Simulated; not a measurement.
# MoPt3: one candidate structure, part 2 of 3

Aim: relax MoPt3 from this start, A15 type (Pm-3n, No. 223), and see where it ends.

DFT PBE, scalar-relativistic, plane waves, PAW. The steps go on from the part before.

**3. Relaxing cell and atoms**

Edit input.yaml of step 2 so:

```diff
@@ -17,3 +17,3 @@
 kpoints:
-  mp_grid: { grid: [4, 4, 4] }
+  mp_grid: { grid: [8, 8, 8] }
 hamiltonian:
@@ -22,3 +22,2 @@
   occupations: { method: gaussian, width: 0.1 }
-  lower_state_search: "off"
 output:
@@ -27 +26,10 @@
   eigenvalues: true
+  write_density: true
+  write_potential: true
+  elf: true
+  volumetric_format: npy
+relax:
+  adjacent_minimum: "off"
+  f_tol: 0.01
+  max_steps: 80
+  cell: { stress_tol: 0.05 }
```

The run is started by

```
dft run input.yaml --threads 1 --pin off --max-ram 2560MiB --backend cpu --events-out ev --progress --plain --runs-dir out
```

Log:

```text
Warning: RAYON_NUM_THREADS=1 ignored (pool sized by the plan → 1); use --threads N
Engine: dft, aarch64-unknown-linux-gnu
Pseudopotentials: kind: paw
Pseudopotential: Mo, paw, valence charge 14, recommended cutoff 420 eV (normal), Mo.paw
Pseudopotential: Pt, paw, valence charge 18, recommended cutoff 420 eV (normal), Pt.paw
Functional definition: PBE
  parameter kappa = 0.804
  parameter beta = 0.06672455060314922
  exchange = pbe_x(kappa = kappa, mu = beta*pi^2/3)
  correlation = pbe_c(beta = beta)
Crystal: 8 atoms, lattice volume = 127.260 Å³
Basis set: ecut = 420 eV, 2517 PW (Γ), exchange–correlation on 72×72×72 points (8 copies of the dense FFT grid, shifted against one another)
Bands: 82, of which v1, the nominal top of the filled ones, is band 68 counted from 1 (67 counted from 0)
Symmetry: 48 space group operations
Space group: Pm-3n (ITA 223), of the structure as read, at distance tolerance 5.0e-5 Å
k-points: 35 of 512
Non-local potential: Mo, projectors of the file, l = 0: 3, l = 1: 2, l = 2: 2, l = 3: 1
Non-local potential: Pt, projectors of the file, l = 0: 3, l = 1: 2, l = 2: 2, l = 3: 1
PAW form: soft (Blöchl's): semilocal exchange-correlation on the pseudo side does not see the compensation charge
PAW one-centre angular grid: Mo, 590 points (default); XC on 64 Gauss nodes
PAW one-centre angular grid: Pt, 590 points (default); XC on 64 Gauss nodes
Initial density: superposition of atomic densities (neutral atoms: chi_scale 0, normalization atom), corrected by the library's trained network
Initial wavefunctions: pseudopotential atomic-orbital guess
Functional: x = pbe(κ = 0.804, μ = 0.2195149727645171), c = pbe(β = 0.06672455060314922)
SCF iter   1: F=—  HF=-85051.115232 eV  |F-HF|=—  |Δ(HF+E_count)|=         —  Δρ=9.15e-3  dr2=3.07e-2  ethr=1.77e-3  ⟨swp⟩=5.2  Hψ=9412  notcnv=0  defer=22
preconditioner: auto → Kerker (q_TF=auto, 2.759 Å⁻¹)  [metal: Δε(μ)=0.047 eV  Ē_g=6.416 eV  σ=0.100 eV  W_gap=0.25  n_scr=32 (ndim 8)  ℏωp=27.9 eV  f_vac=0.000  D(μ)=4.18/eV (n_scr^D=26)]
SCF iter   2: F=—  HF=-85051.120946 eV  |F-HF|=—  |Δ(HF+E_count)|=   5.71e-3  Δρ=4.95e-3  dr2=8.91e-3  ethr=2.26e-5  ⟨swp⟩=2.0  Hψ=3991  notcnv=0  defer=22
SCF iter   3: F=—  HF=-85051.121249 eV  |F-HF|=—  |Δ(HF+E_count)|=   3.02e-4  Δρ=4.44e-4  dr2=1.12e-4  ethr=6.55e-6  ⟨swp⟩=2.2  Hψ=4096  notcnv=0  defer=22
SCF iter   4: F=—  HF=-85051.121272 eV  |F-HF|=—  |Δ(HF+E_count)|=   2.33e-5  Δρ=8.36e-5  dr2=6.89e-6  ethr=8.25e-8  ⟨swp⟩=2.7  Hψ=4648  notcnv=0  defer=22
SCF iter   5: F=—  HF=-85051.121236 eV  |F-HF|=—  |Δ(HF+E_count)|=   3.56e-5  Δρ=2.21e-5  dr2=6.06e-7  ethr=5.07e-9  ⟨swp⟩=2.3  Hψ=3900  notcnv=0  defer=22
SCF iter   6: F=-85051.121236 eV  HF=-85051.121236 eV  |F-HF|=1.08e-9  |Δ(HF+E_count)|=   1.18e-8  Δρ=4.57e-6  dr2=1.99e-8  ethr=7.35e-11  ⟨swp⟩=10.8  Hψ=16277  notcnv=0
SCF 1 converged in 6 iterations: F = -85051.121236 eV  dr2 = 1.99e-8
relax step   1: F+E_penalty+E_count = -85051.12123648 eV  Δ(F+E_penalty+E_count) = +0.000e0 eV  max|allowed force component| = 7.228e-17 eV/Å  Δτ_max = 0.0000 Å  P = +0.897 GPa  Ω = 127.260 Å³  (6 SCF iters, dr2 threshold 1.00e-7 eV, accepted)
Crystal: 8 atoms, lattice volume = 128.719 Å³
Initial density: handed on by an earlier stage of this run
Initial wavefunctions: those handed on with the density
iter 1 solved again at ethr=4.43e-6 eV; its pass at ethr=3.10e-3 eV (dr2=6.03e-3 eV) is discarded
SCF iter   1: F=—  HF=-85051.116442 eV  |F-HF|=—  |Δ(HF+E_count)|=         —  Δρ=1.60e-3  dr2=6.41e-3  ethr=4.43e-6  ⟨swp⟩=1.0  Hψ=11262  notcnv=0
preconditioner: auto → Kerker (q_TF=auto, 2.753 Å⁻¹)  [metal: Δε(μ)=0.011 eV  Ē_g=6.332 eV  σ=0.100 eV  W_gap=0.06  n_scr=32 (ndim 8)  ℏωp=27.8 eV  f_vac=0.000  D(μ)=4.18/eV (n_scr^D=26)]
SCF iter   2: F=—  HF=-85051.115980 eV  |F-HF|=—  |Δ(HF+E_count)|=   4.62e-4  Δρ=8.29e-4  dr2=1.70e-3  ethr=4.43e-6  ⟨swp⟩=1.0  Hψ=2870  notcnv=0
SCF iter   3: F=—  HF=-85051.115822 eV  |F-HF|=—  |Δ(HF+E_count)|=   1.57e-4  Δρ=1.05e-4  dr2=1.11e-5  ethr=1.25e-6  ⟨swp⟩=1.1  Hψ=2872  notcnv=0
SCF iter   4: F=—  HF=-85051.115788 eV  |F-HF|=—  |Δ(HF+E_count)|=   3.39e-5  Δρ=2.00e-5  dr2=4.82e-7  ethr=8.19e-9  ⟨swp⟩=3.1  Hψ=5450  notcnv=0
iter 5 did not close the SCF: its close was put off for the readings that it lacked (scf_convergence_deferred on its scf_iter line)
SCF iter   5: F=-85051.115788 eV  HF=-85051.115788 eV  |F-HF|=6.66e-9  |Δ(HF+E_count)|=   1.59e-8  Δρ=3.79e-6  dr2=1.89e-8  ethr=3.55e-10  ⟨swp⟩=2.0  Hψ=5017  notcnv=0
SCF iter   6: F=-85051.115788 eV  HF=-85051.115788 eV  |F-HF|=1.31e-10  |Δ(HF+E_count)|=   1.44e-9  Δρ=1.14e-6  dr2=1.30e-9  ethr=1.39e-11  ⟨swp⟩=4.1  Hψ=15200  notcnv=0
SCF 2 converged in 6 iterations: F = -85051.115788 eV  dr2 = 1.30e-9
relax step   2: F+E_penalty+E_count = -85051.11578845 eV  Δ(F+E_penalty+E_count) = +5.448e-3 eV  max|allowed force component| = 8.486e-17 eV/Å  Δτ_max = 0.0000 Å  P = -1.928 GPa  Ω = 128.719 Å³  energy of the carried Pulay correction = -6.035e-4 eV  (6 SCF iters, dr2 threshold 8.00e-7 eV, rejected (line search))
Crystal: 8 atoms, lattice volume = 127.719 Å³
iter 1 solved again at ethr=2.03e-6 eV; its pass at ethr=3.10e-3 eV (dr2=2.76e-3 eV) is discarded
SCF iter   1: F=—  HF=-85051.122632 eV  |F-HF|=—  |Δ(HF+E_count)|=         —  Δρ=1.09e-3  dr2=2.91e-3  ethr=2.03e-6  ⟨swp⟩=2.4  Hψ=11366  notcnv=0
preconditioner: auto → Kerker (q_TF=auto, 2.757 Å⁻¹)  [metal: Δε(μ)=0.048 eV  Ē_g=6.385 eV  σ=0.100 eV  W_gap=0.25  n_scr=32 (ndim 8)  ℏωp=27.9 eV  f_vac=0.000  D(μ)=4.18/eV (n_scr^D=26)]
SCF iter   2: F=—  HF=-85051.122420 eV  |F-HF|=—  |Δ(HF+E_count)|=   2.12e-4  Δρ=5.59e-4  dr2=7.54e-4  ethr=2.03e-6  ⟨swp⟩=1.0  Hψ=2870  notcnv=0
SCF iter   3: F=—  HF=-85051.122339 eV  |F-HF|=—  |Δ(HF+E_count)|=   8.14e-5  Δρ=6.93e-5  dr2=6.84e-6  ethr=5.55e-7  ⟨swp⟩=1.1  Hψ=2872  notcnv=0
SCF iter   4: F=—  HF=-85051.122307 eV  |F-HF|=—  |Δ(HF+E_count)|=   3.14e-5  Δρ=1.59e-5  dr2=3.16e-7  ethr=5.03e-9  ⟨swp⟩=2.5  Hψ=4659  notcnv=0
SCF iter   5: F=—  HF=-85051.122307 eV  |F-HF|=—  |Δ(HF+E_count)|=   2.71e-8  Δρ=2.70e-6  dr2=8.46e-9  ethr=2.32e-10  ⟨swp⟩=2.1  Hψ=4740  notcnv=0
SCF iter   6: F=—  HF=-85051.122307 eV  |F-HF|=—  |Δ(HF+E_count)|=  3.06e-10  Δρ=7.55e-7  dr2=6.78e-10  ethr=6.22e-12  ⟨swp⟩=2.3  Hψ=4139  notcnv=0
SCF iter   7: F=-85051.122307 eV  HF=-85051.122307 eV  |F-HF|=2.91e-11  |Δ(HF+E_count)|=  4.37e-11  Δρ=1.24e-7  dr2=1.12e-11  ethr=1.00e-12  ⟨swp⟩=5.5  Hψ=11525  notcnv=0
SCF 3 converged in 7 iterations: F = -85051.122307 eV  dr2 = 1.12e-11
relax step   3: F+E_penalty+E_count = -85051.12230738 eV  Δ(F+E_penalty+E_count) = -1.071e-3 eV  max|allowed force component| = 9.772e-17 eV/Å  Δτ_max = 0.0000 Å  P = -0.014 GPa  Ω = 127.719 Å³  energy of the carried Pulay correction = -1.909e-4 eV  (7 SCF iters, accepted)
Initial wavefunctions: pseudopotential atomic-orbital guess (no wavefunctions were taken with the density)
iter 1 solved again at ethr=8.85e-8 eV; its pass at ethr=3.10e-3 eV (dr2=1.20e-4 eV) is discarded
SCF iter   1: F=—  HF=-85051.122524 eV  |F-HF|=—  |Δ(HF+E_count)|=         —  Δρ=9.78e-6  dr2=2.20e-8  ethr=8.85e-8  ⟨swp⟩=3.0  Hψ=16000  notcnv=0
eigensolver tolerance schedule: the retry pair's looser diagonalisation over-reported the residual by 5470.15 of it (diagonalisation noise at 0.19 of the residual, at the tolerance the schedule requests for it); recorded, not acted on — ethr = c·dr2/N_el stays at c = 1.0e-1
preconditioner: auto → Kerker (q_TF=auto, 2.757 Å⁻¹)  [metal: Δε(μ)=0.049 eV  Ē_g=6.389 eV  σ=0.100 eV  W_gap=0.26  n_scr=32 (ndim 8)  ℏωp=27.9 eV  f_vac=0.000  D(μ)=4.17/eV (n_scr^D=26)]
SCF iter   2: F=—  HF=-85051.122490 eV  |F-HF|=—  |Δ(HF+E_count)|=   3.45e-5  Δρ=5.08e-6  dr2=5.39e-9  ethr=1.62e-11  ⟨swp⟩=2.9  Hψ=5528  notcnv=0
SCF iter   3: F=—  HF=-85051.122490 eV  |F-HF|=—  |Δ(HF+E_count)|=   1.32e-9  Δρ=6.94e-7  dr2=9.09e-11  ethr=3.96e-12  ⟨swp⟩=3.0  Hψ=5251  notcnv=0
iter 4 did not close the SCF: its close was put off for the readings that it lacked (scf_convergence_deferred on its scf_iter line)
SCF iter   4: F=-85051.122490 eV  HF=-85051.122490 eV  |F-HF|=0.00e0  |Δ(HF+E_count)|=  4.37e-11  Δρ=1.05e-7  dr2=4.39e-12  ethr=1.00e-12  ⟨swp⟩=1.0  Hψ=2870  notcnv=0
iter 5 did not close the SCF: its close was put off for the readings that it lacked (scf_convergence_deferred on its scf_iter line)
SCF iter   5: F=-85051.122490 eV  HF=-85051.122490 eV  |F-HF|=0.00e0  |Δ(HF+E_count)|=  1.46e-11  Δρ=1.34e-8  dr2=1.31e-13  ethr=1.00e-12  ⟨swp⟩=1.0  Hψ=2870  notcnv=0
iter 6 did not close the SCF: its close was put off for the readings that it lacked (scf_convergence_deferred on its scf_iter line)
SCF iter   6: F=-85051.122490 eV  HF=-85051.122490 eV  |F-HF|=1.46e-11  |Δ(HF+E_count)|=  1.46e-11  Δρ=2.01e-9  dr2=4.13e-15  ethr=1.00e-12  ⟨swp⟩=1.0  Hψ=2870  notcnv=0
iter 7 did not close the SCF: its close was put off for the readings that it lacked (scf_convergence_deferred on its scf_iter line)
SCF iter   7: F=-85051.122490 eV  HF=-85051.122490 eV  |F-HF|=1.46e-11  |Δ(HF+E_count)|=  2.91e-11  Δρ=5.71e-10  dr2=4.03e-16  ethr=1.00e-12  ⟨swp⟩=1.0  Hψ=2870  notcnv=0
SCF iter   8: F=-85051.122490 eV  HF=-85051.122490 eV  |F-HF|=5.82e-11  |Δ(HF+E_count)|=  1.46e-11  Δρ=1.61e-10  dr2=2.10e-17  ethr=1.00e-12  ⟨swp⟩=1.1  Hψ=5923  notcnv=0
SCF 4 converged in 8 iterations: F = -85051.122490 eV  dr2 = 2.10e-17
relax step   4: F+E_penalty+E_count = -85051.12248990 eV  Δ(F+E_penalty+E_count) = -1.825e-4 eV  max|allowed force component| = 3.759e-17 eV/Å  Δτ_max = 0.0000 Å  P = -0.015 GPa  Ω = 127.719 Å³  stress off target by 1.54e-2 GPa  SCF on the basis re-selected at this cell (its energy is not comparable with the rows above)  (8 SCF iters)
basis re-selected at this cell: Δ(F+E_penalty+E_count) = -1.825e-4 eV, ΔP = -0.001 GPa vs the last step (what re-selecting the basis moved, of the pressure what is left beyond the Pulay correction that the steps carried, after the strain that the cell walked since its last selection, with what the two solves' SCF thresholds leave and, on support functions, any second-order correction that the steps lacked; it is no measure of the basis error at this ecutwfc). This SCF's stress stands 1.54e-2 GPa from its target on what of the cell is left free (relax.cell.stress_tol is 5.00e-2 GPa) and its largest allowed force component is 3.76e-17 eV/Å (relax.f_tol is 1.00e-2 eV/Å): within both
SCF converged after 8 iterations
Free energy (F): -85051.122490 eV
Harris-Foulkes:  -85051.122490 eV  (|F-HF|=5.82e-11)
Internal energy: -85051.101637 eV  (E = F + TS)
E sigma→0 (E₀):  -85051.112063 eV
Entropy (-TS):   -0.020853 eV (-2.607 meV/atom)
Fermi energy:    21.884338 eV
--- Per-component energies (eV) ---
  E_band       = -1063.140200
  E_kinetic    = 4704.843124
  E_local      = -11088.885160  (includes V_loc(G=0)·N_el)
  E_nonlocal   = 1480.770264
  E_hartree    = 4067.826767
  E_xc         = -1937.860348
  E_vxc        = -2275.173222  (∫ρ·V_xc dr)
  E_paw        = -63126.362584  (= ΣΔE_a)
  E_vpaw       = -2020.349989  (= ΣTr[D̂ρ^β])
  E_aug_tail   = 0.001249  (compensation charges beyond the density's cutoff)
  E_ewald      = -19151.434949
  E_smearing   = -0.020853  (= −TS)
  E_closure    = 0.000000  (closes the sum)
  Σ components = -85051.122490   (vs F -85051.122490, Δ=0.00e0)
--- Forces (eV/Å), atoms counted from 1 ---
  atom   1  Mo     0.00000000     0.00000000     0.00000000
  atom   2  Mo     0.00000000     0.00000000     0.00000000
  atom   3  Pt     0.00000000    -0.00000000     0.00000000
  atom   4  Pt    -0.00000000     0.00000000    -0.00000000
  atom   5  Pt    -0.00000000     0.00000000     0.00000000
  atom   6  Pt     0.00000000     0.00000000    -0.00000000
  atom   7  Pt     0.00000000    -0.00000000     0.00000000
  atom   8  Pt    -0.00000000    -0.00000000    -0.00000000
  max |Σ_I F_I| component: 6.53e-17 eV/Å
--- Stress (GPa, compression-positive) ---
       -0.015429       0.000000      -0.000000
        0.000000      -0.015429      -0.000000
       -0.000000      -0.000000      -0.015429
  P = ⅓ Tr σ = -0.0154 GPa (-0.154 kbar)
--- Band table (eV; the first three rows and the last of 35) ---
  k-point 0: bands = ["-76.8029", "-76.7964", "-76.7964", "-76.7551", "-76.7551", "-76.7551", "-40.1176", "-40.1172", "-31.5165", "-31.5165", "-31.4762", "-31.0203", "-31.0203", "-31.0203", "-30.9266", "-30.9266", "-30.9266", "-30.9154", "-30.9154", "-30.9154", "-30.8888", "-30.8888", "-30.8888", "-30.8229", "-30.8229", "-30.8229", "-14.1386", "-14.1386", "-14.1386", "-14.1359", "-14.1359", "-14.1359", "12.2419", "14.4590", "14.4590", "15.8296", "15.8581", "15.8581", "15.8581", "16.5179", "17.0290", "17.0290", "17.0290", "17.1611", "17.1611", "17.1611", "17.2238", "17.6136", "17.6136", "18.4847", "18.4847", "18.4847", "18.5731", "18.5731", "19.6552", "19.6552", "19.6552", "19.8681", "19.8681", "19.8681", "20.1566", "20.1566", "20.1566", "20.5035", "20.5035", "21.6414", "21.6414", "21.7902", "21.7902", "21.7902", "22.5410", "22.5410", "22.5410", "23.8685", "23.8685", "23.8685", "26.0533", "26.0533", "26.3152", "29.4075", "29.4075", "29.4705"]
  k-point 1: bands = ["-76.8022", "-76.7966", "-76.7952", "-76.7568", "-76.7551", "-76.7551", "-40.1177", "-40.1173", "-31.5158", "-31.5042", "-31.4647", "-31.0193", "-31.0193", "-31.0162", "-30.9309", "-30.9309", "-30.9300", "-30.9144", "-30.9106", "-30.9106", "-30.8903", "-30.8903", "-30.8898", "-30.8493", "-30.8230", "-30.8230", "-14.1392", "-14.1383", "-14.1383", "-14.1368", "-14.1358", "-14.1358", "12.3673", "14.4262", "14.5912", "15.7218", "15.8755", "15.8927", "15.8927", "16.6988", "16.8061", "16.9537", "16.9537", "17.1463", "17.1463", "17.1672", "17.2217", "17.5160", "17.7384", "18.1634", "18.5908", "18.5908", "18.6633", "18.9488", "19.3863", "19.3863", "19.4925", "19.9095", "20.0138", "20.0138", "20.0958", "20.2225", "20.2225", "20.4426", "20.5378", "21.5687", "21.8503", "21.8818", "21.9498", "21.9498", "22.2570", "22.2570", "22.5289", "23.0033", "24.1031", "24.1031", "25.9954", "26.1034", "27.1918", "27.9408", "28.5247", "29.4628"]
  k-point 2: bands = ["-76.8010", "-76.7971", "-76.7913", "-76.7615", "-76.7551", "-76.7551", "-40.1177", "-40.1175", "-31.5135", "-31.4978", "-31.4031", "-31.0168", "-31.0168", "-31.0048", "-30.9429", "-30.9361", "-30.9361", "-30.9213", "-30.9115", "-30.9047", "-30.9047", "-30.8934", "-30.8934", "-30.8927", "-30.8231", "-30.8231", "-14.1407", "-14.1390", "-14.1378", "-14.1378", "-14.1355", "-14.1355", "12.7235", "14.3357", "14.9045", "15.5374", "15.9806", "15.9806", "16.0500", "16.4427", "16.6359", "16.7371", "16.7371", "17.1820", "17.1940", "17.1940", "17.2172", "17.5498", "17.9611", "18.0369", "18.8325", "18.8419", "18.8419", "19.0847", "19.0847", "19.1493", "19.1777", "19.8710", "19.8710", "19.9941", "20.0048", "20.3210", "20.4838", "20.4838", "20.5689", "21.4365", "21.6873", "21.6873", "21.7225", "21.9911", "22.3754", "22.4398", "22.4398", "22.4886", "24.4967", "24.4967", "25.7685", "25.8794", "26.9323", "27.3113", "28.8275", "28.8275"]
  k-point 34: bands = ["-76.7769", "-76.7769", "-76.7769", "-76.7769", "-76.7769", "-76.7769", "-40.1184", "-40.1184", "-31.1729", "-31.1729", "-31.1729", "-31.1729", "-31.1729", "-31.1729", "-30.9883", "-30.9883", "-30.9337", "-30.9337", "-30.9337", "-30.9337", "-30.9337", "-30.9337", "-30.9108", "-30.9108", "-30.9108", "-30.9108", "-14.1398", "-14.1398", "-14.1398", "-14.1398", "-14.1398", "-14.1398", "15.7613", "15.7613", "15.7613", "15.7613", "15.7613", "15.7613", "16.8577", "16.8577", "17.0013", "17.0013", "17.0013", "17.0013", "17.4191", "17.4191", "17.4191", "17.4191", "17.4191", "17.4191", "17.8552", "17.8552", "17.8552", "17.8552", "17.8552", "17.8552", "19.6443", "19.6443", "19.6443", "19.6443", "19.6443", "19.6443", "21.1225", "21.1225", "21.1225", "21.1225", "21.1225", "21.1225", "22.7126", "22.7126", "22.7126", "22.7126", "22.7245", "22.7245", "23.3178", "23.3178", "23.3178", "23.3178", "23.3178", "23.3178", "32.3103", "32.3103"]
--- Relaxed structure (3 steps of the walk, 2 accepted, 1 SCFs on fresh bases) ---
  F+E_penalty+E_count = -85051.12248990 eV   max|allowed force component| = 3.759e-17 eV/Å   (the final SCF, on the basis selected at the relaxed cell)
  cell:  # Å, volume = 127.7192 Å³
    - [5.035995978066798, 0.0, 6.419766481290786e-35]
    - [-1.2839532962581572e-34, 5.035995978066798, 0.0]
    - [6.419766481290786e-35, 0.0, 5.035995978066798]
  atoms:
    - { symbol: Mo, position: [-2.916565282852205e-36, -4.9855816800892386e-36, -1.4956745040267716e-36] }
    - { symbol: Mo, position: [0.5, 0.5, 0.5] }
    - { symbol: Pt, position: [-4.01339325247184e-36, 0.5, 0.25] }
    - { symbol: Pt, position: [-5.70849102370218e-36, 0.5, 0.75] }
    - { symbol: Pt, position: [0.25, 2.1936559392392658e-36, 0.5] }
    - { symbol: Pt, position: [0.75, 4.526908165521029e-35, 0.5] }
    - { symbol: Pt, position: [0.5, 0.75, -6.9798143521249285e-37] }
    - { symbol: Pt, position: [0.5, 0.25, -6.9798143521249285e-37] }
```

Run time: 92 s. Hardware: 1 thread of Arm Neoverse V2, shared host; peak memory 0.57 GiB.

Step by step:

```
step  energy from step 1 (eV/cell)  largest force component (eV/Å)  pressure (GPa)  volume (Å³)
   1                        0.0000                          0.0000            0.90       127.26
   2                        0.0054                          0.0000           -1.93       128.72
   3                       -0.0011                          0.0000           -0.01       127.72
   4                       -0.0013                          0.0000           -0.02       127.72
```

Step 1 is the start. Step 4 repeats the geometry before it on a plane-wave basis chosen anew for that cell, so its energy need not be comparable with the rows above. Step 2 was tried and not accepted.

|  | before | after | change |
| --- | --- | --- | --- |
| a (Å) | 5.030 | 5.036 | +0.1 % |
| b (Å) | 5.030 | 5.036 | +0.1 % |
| c (Å) | 5.030 | 5.036 | +0.1 % |
| volume (Å³/atom) | 15.91 | 15.96 | +0.4 % |
| shortest distance (Å) | 2.515 | 2.518 | +0.1 % |
| space group (0.01 Å) | Pm-3n | Pm-3n | same |

Forces and stress were held to the start's 48 operations: a distortion of lower symmetry was not tested.

Density in a lattice plane of the grid's cell (edges 5.04 and 5.04 Å, at 0.000 of the third edge), which holds Mo and Pt.

Values in e/Å³, 12 rows by 12 columns:
```
 5.73  3.88  0.88  0.28  0.28  0.38  0.45  0.38  0.28  0.28  0.88  3.88
 1.46  0.90  0.36  0.23  0.21  0.24  0.26  0.24  0.21  0.23  0.36  0.90
 0.33  0.35  0.38  0.37  0.28  0.21  0.19  0.21  0.28  0.37  0.38  0.35
 0.33  0.50  1.23  1.87  1.12  0.41  0.26  0.41  1.12  1.87  1.23  0.50
 0.48  1.19  5.17  8.10  5.24  1.16  0.45  1.16  5.24  8.10  5.17  1.19
 0.60  1.92  8.19 11.81  8.19  1.92  0.60  1.92  8.19 11.81  8.19  1.92
 0.48  1.19  5.17  8.10  5.24  1.16  0.45  1.16  5.24  8.10  5.17  1.19
 0.33  0.50  1.23  1.87  1.12  0.41  0.26  0.41  1.12  1.87  1.23  0.50
 0.33  0.35  0.38  0.37  0.28  0.21  0.19  0.21  0.28  0.37  0.38  0.35
 1.46  0.90  0.36  0.23  0.21  0.24  0.26  0.24  0.21  0.23  0.36  0.90
 5.73  3.88  0.88  0.28  0.28  0.38  0.45  0.38  0.28  0.28  0.88  3.88
 6.29  5.73  1.46  0.33  0.33  0.48  0.60  0.48  0.33  0.33  1.46  5.73
```
Columns run along the first of these edges and rows up along the second, over one cell in 12 and 12 even steps from the bottom left corner. Atoms in the plane (fractional): Mo at (1.00, 1.00), Pt at (0.25, 0.50), Pt at (0.75, 0.50).

ELF in the same plane.

Ten even steps from ' ' (0.18) to '@' (0.73):
```
++##@@%%==    ..::::::::::::::::::..    ==%%@@##
@@@@@@**::    ......................    ::**@@@@
##**==::      ......................      ::==**
....    ........                  ........    ..
    ::----::....                  ....::----::  
::::--------::....              ....::--------::
::::::--==++++++--::..........::--++++++==--::::
::::::==**##%%%%##==::......::==##%%%%##**==::::
::::--**%%%%@@@@%%**--::::::--**%%@@@@%%%%**--::
::::==##%%@@@@@@%%##==::::::==##%%@@@@@@%%##==::
::::--**%%%%@@@@%%**--::::::--**%%@@@@%%%%**--::
::::::==**##%%%%##==::......::==##%%%%##**==::::
::::::--==++++++--::..........::--++++++==--::::
::::--------::....              ....::--------::
    ::----::....                  ....::----::  
....    ........                  ........    ..
##**==::      ......................      ::==**
@@@@@@**::    ......................    ::**@@@@
++##@@%%==    ..::::::::::::::::::..    ==%%@@##
..==@@@@++    ..::::::::::::::::::..    ++@@@@==
```
Columns run along the first of these edges and rows up along the second, over one cell in 24 and 20 even steps from the bottom left corner. Atoms in the plane (fractional): Mo at (1.00, 1.00), Pt at (0.25, 0.50), Pt at (0.75, 0.50).

Both are smooth fields of the valence electrons: close to the nuclei they are not physical.

(Continued in part 3 of 3.)
